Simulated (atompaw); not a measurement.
# Changing the settings of a PAW (atompaw) potential for Fr

Aim: generate and test one potential in full, then change one design choice at a time and see what happens to hardness, ghosts and scattering.

Method: atompaw 4.2.0.5, PBEsol, scalar-relativistic.

8 further runs of the same task are left out: 3 that didn't finish, 5 set aside as unsound or not needed.

**1. The atom and the settings**

The settings as typed:

```json
{
  "element": "francium (Fr, Z = 87)",
  "type": "PAW",
  "frozen core": "[Xe] 4f14 5d10",
  "valence charge": "9",
  "reference configuration": "6s2 6p6 7s1 7p0",
  "partial waves": "6s (bound): rc 2.60 bohr; 7s (bound): rc 3.00 bohr; 6p (bound): rc 3.00 bohr; 7p (bound, empty): rc 3.00 bohr; 6d channel at 0.25 Ry: rc 3.00 bohr; 6d channel at 1.25 Ry: rc 3.00 bohr",
  "local potential": "bessel scheme, radius 2.35 bohr",
  "core correction": "smooth core density matched at 2.60 bohr",
  "augmentation charge": "besselshape compensation charge, radius 2.80 bohr; PAW radius 3.00 bohr; waves and projectors: custom polynom gramschmidtortho"
}
```

The nodes and maxima of the atom's own shells, from an earlier all-electron run, set the scale for the radii.

All-electron outer shells of the reference configuration (PBEsol, scalar-relativistic, ld1.x):

```csv
shell,level (eV),outermost node (bohr),outermost maximum (bohr)
5d,-57.61,0.47,0.90
6s,-28.53,0.88,1.58
6p,-12.24,1.01,1.93
7s,-2.17,2.12,4.58
7p,-0.58,2.81,6.92
6d,-0.21,1.29,4.75
```

**2. Generation of the first potential**

The input, Fr.input:

```
Fr 87
GGA-PBESOL scalarrelativistic loggrid 2001 logderivrange -4 5 226
7 7 5 4 0 0
7 0 1
7 1 0
0 0 0
c
c
c
c
c
v
v
c
c
c
c
v
v
c
c
c
c
2
3.00 2.80 2.35 2.60
n
n
y
0.25
y
1.25
n
custom polynom gramschmidtortho besselshape
bessel
2.60
3.00
3.00
3.00
3.00
3.00
PWSCFOUT
UPFDX 0.0125d0 UPFXMIN -7.d0 UPFZMESH 87.d0
END
```

Launch:

```console
$ atompaw < Fr.input > Fr.log
```

Output in the file Fr (summary file):

```text
 Completed calculations for Fr (AE)

 Exchange-correlation type: GGA, Perdew-Burke-Ernzerhof modified (PBEsol)

 Radial integration grid is logarithmic 
 r0 =   7.9439872E-05 h =   6.9112689E-03   n =      2001 rmax =   8.0000000E+01

 Scalar relativistic calculation

 AEatom converged in  43 iterations
   nz     =  87.00
   delta  =       5.631309743722E-14

 All Electron Orbital energies:         
  n  l      occupancy      energy
  1  0      2.0000000E+00 -7.4517864E+03
  2  0      2.0000000E+00 -1.3632264E+03
  3  0      2.0000000E+00 -3.3625420E+02
  4  0      2.0000000E+00 -8.1325029E+01
  5  0      2.0000000E+00 -1.6301257E+01
  6  0      2.0000000E+00 -2.0971302E+00
  7  0      1.0000000E+00 -1.5949086E-01
  2  1      6.0000000E+00 -1.1519427E+03
  3  1      6.0000000E+00 -2.7674024E+02
  4  1      6.0000000E+00 -6.1854053E+01
  5  1      6.0000000E+00 -1.0547331E+01
  6  1      6.0000000E+00 -8.9994157E-01
  7  1      0.0000000E+00 -4.2678021E-02
  3  2      1.0000000E+01 -2.2075850E+02
  4  2      1.0000000E+01 -4.0805004E+01
  5  2      1.0000000E+01 -4.2346177E+00
  4  3      1.4000000E+01 -1.7950087E+01

 Total energy
   Total                    :   -48504.84343720087782

 ---
 Completed calculations for Fr (SC)

 Exchange-correlation type: GGA, Perdew-Burke-Ernzerhof modified (PBEsol)

 Radial integration grid is logarithmic 
 r0 =   7.9439872E-05 h =   6.9112689E-03   n =      2001 rmax =   8.0000000E+01

 Scalar relativistic calculation

 SCatom converged in   6 iterations
   nz     =  87.00
   delta  =       7.635404257269E-15

 Valence Electron Orbital energies:         
  n  l      occupancy      energy
   6  0      2.0000000E+00 -2.0971302E+00
   7  0      1.0000000E+00 -1.5949087E-01
   6  1      6.0000000E+00 -8.9994157E-01
   7  1      0.0000000E+00 -4.2678022E-02

 Total energy
   Total                    :   -48504.84343721034384
   Valence                  :     -873.10200515088854

 PAW parameters: 
       lmax =            2
         rc =    3.0016088881595420     
        irc =         1526
   rc_shape =    2.8011606755910403     
    rc_vloc =    2.3566633580120389     
    rc_core =    2.6140980918857015     
   Vloc: truncated form - Vps(r)=A.sin(qr)/r for r<rc
   Projector type: polynomial pseudization + Gram-Schmidt ortho.
   Bessel compensation charge shape zeroed at   2.8012E+00

 Number of basis functions     6
 No.   n  nodes  l      Energy         Cp coeff         Occ
  1    6    5    0   -0.2097130E+01  0.1000000E+01  0.2000000E+01
  2    7    6    0   -0.1594909E+00  0.6955392E-01  0.1000000E+01
  3    6    4    1   -0.8999416E+00  0.1000000E+01  0.6000000E+01
  4    7    5    1   -0.4267802E-01  0.5015477E-02  0.0000000E+00
  5  999    3    2    0.2500000E+00  0.1000000E+01  0.0000000E+00
  6  999    4    2    0.1250000E+01  0.2948477E-01  0.0000000E+00

 Eigenvalues of overlap operator (in the basis of projectors):
    1        1.70019086E-01
    2        3.88106917E-01
    3        2.03789351E+00
    4        2.13669138E+00
    5        3.89760460E+00
    6        1.72651927E+01

 Orbital leakage outside PAW augmentation regions
   orb  is_core?  %out_of_sphere
   1 0    T           0.00
   2 0    T           0.00
   3 0    T          -0.00
   4 0    T           0.00
   5 0    T           0.00
   6 0    F           3.21
   7 0    F          93.32
   2 1    T           0.00
   3 1    T          -0.00
   4 1    T          -0.00
   5 1    T           0.00
   6 1    F          16.19
   7 1    F          97.86
   3 2    T           0.00
   4 2    T           0.00
   5 2    T           0.03
   4 3    T           0.00

 Summary of PAW energies
   Total valence energy     :   -873.10200879783179
   Smooth energy            :     19.55238243988238
   One center               :   -892.65439123771421
   Smooth kinetic           :     10.43709739039556
   Vloc energy              :      7.44885381690132
   Smooth exch-corr         :     -8.08968408336512
   One-center xc            :   -835.34898139340510
```

It took 40 s on 1 thread, shared host.

Partial waves on a coarse radial grid (AE all-electron, PS pseudo):

| r (bohr) | 6s AE | 6s PS | 6p AE | 6p PS |
| --- | --- | --- | --- | --- |
| 0.115 | -0.2319 | 0.1446 | -0.1787 | 0.0070 |
| 0.231 | 0.2582 | 0.2871 | 0.1717 | 0.0282 |
| 0.346 | 0.1841 | 0.4219 | 0.1999 | 0.0621 |
| 0.462 | -0.2523 | 0.5484 | -0.0930 | 0.1082 |
| 0.577 | -0.4774 | 0.6617 | -0.3267 | 0.1638 |
| 0.692 | -0.4178 | 0.7607 | -0.3885 | 0.2271 |
| 0.808 | -0.1817 | 0.8444 | -0.3053 | 0.2964 |
| 0.923 | 0.1090 | 0.9099 | -0.1412 | 0.3677 |
| 1.038 | 0.3808 | 0.9575 | 0.0510 | 0.4391 |
| 1.154 | 0.6004 | 0.9873 | 0.2392 | 0.5085 |
| 1.269 | 0.7541 | 0.9991 | 0.4017 | 0.5722 |
| 1.385 | 0.8492 | 0.9942 | 0.5342 | 0.6292 |
| 1.500 | 0.8936 | 0.9742 | 0.6333 | 0.6768 |
| 1.615 | 0.8997 | 0.9410 | 0.7027 | 0.7140 |
| 1.731 | 0.8772 | 0.8963 | 0.7466 | 0.7404 |
| 1.846 | 0.8356 | 0.8434 | 0.7685 | 0.7552 |
| 1.962 | 0.7812 | 0.7838 | 0.7729 | 0.7588 |
| 2.077 | 0.7203 | 0.7210 | 0.7636 | 0.7519 |
| 2.192 | 0.6567 | 0.6568 | 0.7440 | 0.7358 |
| 2.308 | 0.5926 | 0.5926 | 0.7165 | 0.7116 |
| 2.423 | 0.5310 | 0.5310 | 0.6840 | 0.6815 |
| 2.538 | 0.4728 | 0.4728 | 0.6480 | 0.6470 |
| 2.654 | 0.4182 | 0.4182 | 0.6097 | 0.6094 |
| 2.769 | 0.3686 | 0.3686 | 0.5708 | 0.5708 |
| 2.885 | 0.3232 | 0.3232 | 0.5317 | 0.5317 |
| 3.000 | 0.2827 | 0.2827 | 0.4936 | 0.4936 |

**3. Logarithmic derivatives**

Taken from the files of the generation run. The phase is arctan(r·u′/u) with u = r·R, unwrapped, with energies in Ry. A pole is an energy at which the radial function vanishes at the test radius. The pseudo phase is shifted by a multiple of π to meet the all-electron one at the reference energy. Levels narrower than the energy grid can be missing from the poles. The last column is the largest difference on the grid between −1 and +1 Ry.

| channel | radius (bohr) | reference (Ry) | poles AE | poles PS | window around the reference with phases within 0.05 rad (Ry) | largest difference near zero (rad) |
| --- | --- | --- | --- | --- | --- | --- |
| s | 3.00 | -0.16 | -1.89, 3.95 | -1.89, 3.33 | below 0.9 | 0.032 |
| p | 3.00 | -0.04 | -0.31 | -0.31 | below 2.3 | 0.000 |
| d | 3.00 | 0.25 | 1.87 | 1.87 | below 4.0 | 0.000 |

Phases (rad) along the scan:

| E (Ry) | s AE | s PS | d AE | d PS |
| --- | --- | --- | --- | --- |
| -4.00 | 1.367 | 1.365 | 1.406 | 1.399 |
| -3.52 | 1.339 | 1.337 | 1.389 | 1.386 |
| -3.04 | 1.287 | 1.286 | 1.372 | 1.371 |
| -2.56 | 1.114 | 1.112 | 1.352 | 1.351 |
| -2.08 | -1.338 | -1.338 | 1.325 | 1.324 |
| -1.60 | -1.683 | -1.684 | 1.285 | 1.284 |
| -1.12 | -1.772 | -1.773 | 1.220 | 1.219 |
| -0.64 | -1.850 | -1.850 | 1.092 | 1.092 |
| -0.16 | -1.959 | -1.959 | 0.731 | 0.731 |
| 0.32 | -2.178 | -2.179 | -0.502 | -0.502 |
| 0.80 | -2.810 | -2.842 | -1.244 | -1.244 |
| 1.28 | -3.904 | -3.965 | -1.454 | -1.454 |
| 1.76 | -4.348 | -4.391 | -1.554 | -1.554 |
| 2.24 | -4.514 | -4.552 | -1.620 | -1.621 |
| 2.72 | -4.600 | -4.639 | -1.679 | -1.680 |
| 3.20 | -4.654 | -4.698 | -1.744 | -1.750 |
| 3.68 | -4.693 | -4.748 | -1.841 | -1.861 |
| 4.16 | -4.726 | -4.799 | -2.042 | -2.138 |
| 4.64 | -4.755 | -4.864 | -2.716 | -3.330 |

**4. Cutoff and ghost test in a Bessel basis**

This step uses the generator's waves and projectors in a separate script. Basis: spherical Bessel functions vanishing at 20 bohr, q² up to the cutoff; potential fixed at the reference.

All-electron valence levels (Ry): 6s -2.0971, 7s -0.1595, 6p -0.8999, 7p -0.0427. The lowest levels of each channel (Ry) by cutoff; the last column sums, over occupied levels, occupation times the distance from the level at 400 Ry. A positive value at high cutoff is not a bound level.

| cutoff (Ry) | s #1 | s #2 | p #1 | p #2 | d #1 | f #1 | Σ f·Δε (mRy) |
| --- | --- | --- | --- | --- | --- | --- | --- |
| 8 | -2.0968 | -0.1594 | -0.8996 | -0.0417 | -0.0142 | 0.0803 | 2.9 |
| 10 | -2.0969 | -0.1595 | -0.8996 | -0.0417 | -0.0142 | 0.0803 | 2.4 |
| 12 | -2.0970 | -0.1595 | -0.8998 | -0.0417 | -0.0142 | 0.0803 | 1.2 |
| 15 | -2.0971 | -0.1595 | -0.8999 | -0.0417 | -0.0142 | 0.0803 | 0.2 |
| 18 | -2.0971 | -0.1595 | -0.8999 | -0.0417 | -0.0142 | 0.0803 | 0.1 |
| 21 | -2.0971 | -0.1595 | -0.8999 | -0.0417 | -0.0142 | 0.0803 | 0.1 |
| 400 | -2.0971 | -0.1595 | -0.8999 | -0.0417 | -0.0142 | 0.0803 | 0.0 |

The sum stays within 10 mRy from 8 Ry and within 1 mRy from 15 Ry. The sum leaves out empty levels, which can need more. Ghost test: no level below the all-electron spectrum of its channel (s, p, d, f tested).

**5. Variant: augmentation gaussian compensation charge, radius 2.80 bohr; PAW radius 3.00 bohr; waves …**

In full, the change is: augmentation gaussian compensation charge, radius 2.80 bohr; PAW radius 3.00 bohr; waves and projectors: custom polynom gramschmidtortho.

Changes to Fr.input since step 2:

```diff
@@ -32,3 +32,3 @@
 n
-custom polynom gramschmidtortho besselshape
+custom polynom gramschmidtortho gaussian
 bessel
```

Launch:

```console
$ atompaw < Fr.input > Fr.log
```

Output in the file Fr (summary file):

```text
 Completed calculations for Fr (AE)

 Exchange-correlation type: GGA, Perdew-Burke-Ernzerhof modified (PBEsol)

 Radial integration grid is logarithmic 
 r0 =   7.9439872E-05 h =   6.9112689E-03   n =      2001 rmax =   8.0000000E+01

 Scalar relativistic calculation

 AEatom converged in  43 iterations
   nz     =  87.00
   delta  =       5.631309743722E-14

[... all-electron levels as in step 2 ...]

 Total energy
   Total                    :   -48504.84343720087782

 ---
 Completed calculations for Fr (SC)

 Exchange-correlation type: GGA, Perdew-Burke-Ernzerhof modified (PBEsol)

 Radial integration grid is logarithmic 
 r0 =   7.9439872E-05 h =   6.9112689E-03   n =      2001 rmax =   8.0000000E+01

 Scalar relativistic calculation

 SCatom converged in   6 iterations
   nz     =  87.00
   delta  =       7.635404257269E-15

 Valence Electron Orbital energies:         
  n  l      occupancy      energy
   6  0      2.0000000E+00 -2.0971302E+00
   7  0      1.0000000E+00 -1.5949087E-01
   6  1      6.0000000E+00 -8.9994157E-01
   7  1      0.0000000E+00 -4.2678022E-02

 Total energy
   Total                    :   -48504.84343721034384
   Valence                  :     -873.10200515088854

 PAW parameters: 
       lmax =            2
         rc =    3.0016088881595420     
        irc =         1526
   rc_shape =    2.8011606755910403     
    rc_vloc =    2.3566633580120389     
    rc_core =    2.6140980918857015     
   Vloc: truncated form - Vps(r)=A.sin(qr)/r for r<rc
   Projector type: polynomial pseudization + Gram-Schmidt ortho.
   Gaussian compensation charge shape with gausstol =   1.0000E-04

 Number of basis functions     6
 No.   n  nodes  l      Energy         Cp coeff         Occ
  1    6    5    0   -0.2097130E+01  0.1000000E+01  0.2000000E+01
  2    7    6    0   -0.1594909E+00  0.6955392E-01  0.1000000E+01
  3    6    4    1   -0.8999416E+00  0.1000000E+01  0.6000000E+01
  4    7    5    1   -0.4267802E-01  0.5015477E-02  0.0000000E+00
  5  999    3    2    0.2500000E+00  0.1000000E+01  0.0000000E+00
  6  999    4    2    0.1250000E+01  0.2948477E-01  0.0000000E+00

 Eigenvalues of overlap operator (in the basis of projectors):
    1        1.70019086E-01
    2        3.88106917E-01
    3        2.03789351E+00
    4        2.13669138E+00
    5        3.89760460E+00
    6        1.72651927E+01

 Orbital leakage outside PAW augmentation regions
   orb  is_core?  %out_of_sphere
   1 0    T           0.00
   2 0    T           0.00
   3 0    T          -0.00
   4 0    T           0.00
   5 0    T           0.00
   6 0    F           3.21
   7 0    F          93.32
   2 1    T           0.00
   3 1    T          -0.00
   4 1    T          -0.00
   5 1    T           0.00
   6 1    F          16.19
   7 1    F          97.86
   3 2    T           0.00
   4 2    T           0.00
   5 2    T           0.03
   4 3    T           0.00

 Summary of PAW energies
   Total valence energy     :   -873.10214011761491
   Smooth energy            :     39.63978586426414
   One center               :   -912.74192598187904
   Smooth kinetic           :     10.43709739039556
   Vloc energy              :     13.50077138183071
   Smooth exch-corr         :     -8.08968408336512
   One-center xc            :   -835.34898139340510

  Detected negative values for pseudo core + nhat
    which may cause trouble 
  Please try reducing rc_core and or adjusting compensation charge shape
```

Wall time 1.9 min (1 thread, shared host).

With this change the loose cutoff stays at 8 Ry and there is no bound ghost. The cutoff and ghost tests hold the potential at its reference, so a core or compensation setting can't move them.

**6. Comparison**

Cutoffs, loose and tight: the cutoffs (Ry, on a coarse ladder) from which the occupation-weighted sum of valence levels, in a spherical-Bessel basis at the reference potential, stays within 10 and 1 mRy of its value at 400 Ry; empty and scattering waves don't count. The number of plane waves in a given cell goes as the cutoff to the power 3/2; it is given for the loose cutoff, relative to the first potential. The phase difference is the largest within 1 Ry of zero, over the channels with partial waves. A dash means not determined. 1 further runs were made in the same way; their inputs and logs are not shown.

```tsv
change	outcome	cutoff, loose	cutoff, tight	plane waves, relative	bound ghosts	phase difference near zero (rad)	lowest overlap eigenvalue (Bessel basis)
first potential	generated	8 Ry	15 Ry	1.00	none	0.032	0.326
augmentation gaussian compensation charge, radius 2.80 bohr; PAW radius 3.00 bohr; waves and projectors: custom polynom gramschmidtortho	generated, no UPF (negative core plus compensation charge)	8 Ry	15 Ry	1.00	none	0.032	0.326
waves 7p (bound, empty): rc 1.66 bohr	failed: atompaw: The overlap operator has at least one negative eigenvalue!	–	–	–	–	–	–
```

**Reading.** 1 of the changes stops the generator.

The first potential by itself. By its cutoff, 8 Ry for the looser tolerance, it is soft on the atom at that tolerance. The Bessel-basis test finds no level below the valence levels. Near zero energy the largest phase difference among the channels read is 0.03 rad, in the s channel.
